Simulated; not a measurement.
# TaAgS2: what a guessed cell relaxes into

Where does this trial cell of TaAgS2 go when cell and atoms are let free?

Program: an electronic-structure code. Level of theory: DFT PBE, scalar-relativistic, plane waves, PAW. These are calculated values, not measurements.

### Step 1. The system as given

It takes space group P-4m2 (No. 115, tetragonal). Conventional cell: a = 4.289 Å, b = 4.289 Å, c = 6.066 Å, α = 90.00°, β = 90.00°, γ = 90.00°. Around Ta (site symmetry -4m2) lie 4 S at 2.63 Å. Ag (site symmetry -4m2) is surrounded by 4 S at 2.63 Å. Around S (site symmetry 2mm) lie 2 Ta at 2.63 Å and 2 Ag at 2.63 Å.

Coordinates:

```
CELL_PARAMETERS angstrom
4.28906 0.00000 0.00000
0.00000 4.28906 0.00000
0.00000 0.00000 6.06564
ATOMIC_POSITIONS crystal
Ta 0.00000 0.00000 0.00000
Ag 0.50000 0.50000 0.50000
S 0.50000 0.00000 0.75000
S 0.00000 0.50000 0.25000
```

Recipe of the guess: ordered mixture with vacancies on the cation sites of antifluorite (P-4m2, No. 115). Lengths come from tabulated atomic sizes and are only a guess.

### Step 2. A first look at the guess

The input, input.yaml:

```yaml
crystal:
  lattice:
    - [4.28905654, 0.0, 0.0]
    - [0.0, 4.28905654, 0.0]
    - [0.0, 0.0, 6.06564193]
  atoms:
    - { symbol: Ta, position: [0.0, 0.0, 0.0] }
    - { symbol: Ag, position: [0.5, 0.5, 0.5] }
    - { symbol: S, position: [0.5, 0.0, 0.75] }
    - { symbol: S, position: [0.0, 0.5, 0.25] }
basis:
  ecutwfc: 420
kpoints:
  mp_grid: { grid: [4, 4, 4] }
hamiltonian:
  xc: pbe
scf:
  occupations: { method: gaussian, width: 0.1 }
  lower_state_search: "off"
output:
  forces: true
  stress: true
  eigenvalues: true
```

On the command line:

```console
> dft run input.yaml --threads 1 --pin off --max-ram 2048MiB --backend cpu --events-out ev --progress --plain --runs-dir out
```

The program printed, shortened:

```text
Warning: RAYON_NUM_THREADS=1 ignored (pool sized by the plan → 1); use --threads N
[...]
Pseudopotentials: kind: paw
Pseudopotential: Ta, paw, valence charge 13, recommended cutoff 420 eV (normal), Ta.paw
Pseudopotential: Ag, paw, valence charge 19, recommended cutoff 420 eV (normal), Ag.paw
Pseudopotential: S, paw, valence charge 6, recommended cutoff 420 eV (normal), S.paw
Functional definition: PBE
[...]
Crystal: 4 atoms, lattice volume = 111.584 Å³
Basis set: ecut = 420 eV, 2173 PW (Γ), exchange–correlation on 60×60×90 points (8 copies of the dense FFT grid, shifted against one another)
Bands: 27, of which v1, the nominal top of the filled ones, is band 22 counted from 1 (21 counted from 0)
Symmetry: 8 space group operations
[...]
SCF converged after 9 iterations
Free energy (F): -19326.426453 eV
[...]
E sigma→0 (E₀):  -19326.410812 eV
Entropy (-TS):   -0.031282 eV (-7.821 meV/atom)
Fermi energy:    7.348194 eV
[...]
--- Forces (eV/Å), atoms counted from 1 ---
  atom   1  Ta     0.00000000     0.00000000     0.00000000
  atom   2  Ag    -0.00000000     0.00000000     0.00000000
  atom   3  S     -0.00000000     0.00000000     1.98727257
  atom   4  S      0.00000000     0.00000000    -1.98727257
[...]
--- Stress (GPa, compression-positive) ---
      -12.210392       0.000000      -0.000000
        0.000000     -12.210392       0.000000
       -0.000000       0.000000     -11.404285
  P = ⅓ Tr σ = -11.9417 GPa (-119.417 kbar)
--- Band table (eV; the first three rows and the last of 18) ---
[... band rows left out ...]
[...]
```

Run time: 5.2 s. Hardware: 1 thread of Arm Neoverse V2, shared host; peak memory 0.41 GiB.

The probe gives pressure -11.9 GPa, largest force 1.99 eV/Å, gap on this mesh none (metal). A cheap, loose relaxation comes first.

[end of part 1 of 3]
